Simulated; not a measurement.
# CaAt2 (CaI2-type): equation of state

Method: DFT PBEsol, scalar-relativistic, plane waves, PAW.

### 1 The structure to begin with

Symmetry: P-3m1, No. 164, trigonal system. Conventional cell: a = 4.501 Å, b = 4.501 Å, c = 9.147 Å, α = 90.00°, β = 90.00°, γ = 120.00°. Around Ca (site symmetry -3m) lie 6 At at 3.20 Å. At (site symmetry 3m) is surrounded by 3 Ca at 3.20 Å.

As a file:

```cif
data_structure
_symmetry_space_group_name_H-M 'P-3m1'
_symmetry_Int_Tables_number 164
_cell_length_a 4.5007
_cell_length_b 4.5007
_cell_length_c 9.1475
_cell_angle_alpha 90.000
_cell_angle_beta 90.000
_cell_angle_gamma 120.000
_cell_volume 160.47
loop_
_atom_site_label
_atom_site_type_symbol
_atom_site_symmetry_multiplicity
_atom_site_Wyckoff_symbol
_atom_site_fract_x
_atom_site_fract_y
_atom_site_fract_z
_atom_site_occupancy
Ca1 Ca 1 a 0.00000 0.00000 0.00000 1
At1 At 2 d 0.33333 0.66667 0.20472 1
```

This cell comes from an earlier session at PBEsol: 53.490 Å³/atom at -0.02 GPa, on a 6×6×4 mesh.

Volume factors to run: 0.980, 1.020, 0.960, 1.040.

### 2 Volume × 0.980

input.yaml

```yaml
crystal:
  lattice:
    - [4.4704915514, 0.0, 0.0]
    - [-2.2352457757, 3.8715592509, 0.0]
    - [0.0, 0.0, 9.086089502]
  atoms:
    - { symbol: Ca, position: [0.0, 0.0, 0.0] }
    - { symbol: At, position: [0.3333333333, 0.6666666667, 0.2047216944] }
    - { symbol: At, position: [0.6666666667, 0.3333333333, 0.7952783056] }
basis:
  ecutwfc: 600
  ecutrho_ratio: 5
kpoints:
  mp_grid: { grid: [6, 6, 4] }
hamiltonian:
  xc: pbesol
scf:
  occupations: { method: gaussian, width: 0.05 }
output:
  forces: true
  stress: true
  eigenvalues: true
relax:
  f_tol: 0.01
  max_steps: 40
  cell: { stress_tol: 0.1, fix: [volume] }
```

Launch:

```bash
dft run input.yaml --threads 4 --pin off --max-ram 4096MiB --backend cpu --events-out ev --progress --plain --runs-dir out
```

Q: Estimate wall time and peak memory on 4 threads of Arm Neoverse V1, shared host.

About 16 s, with a peak of 0.71 GiB.
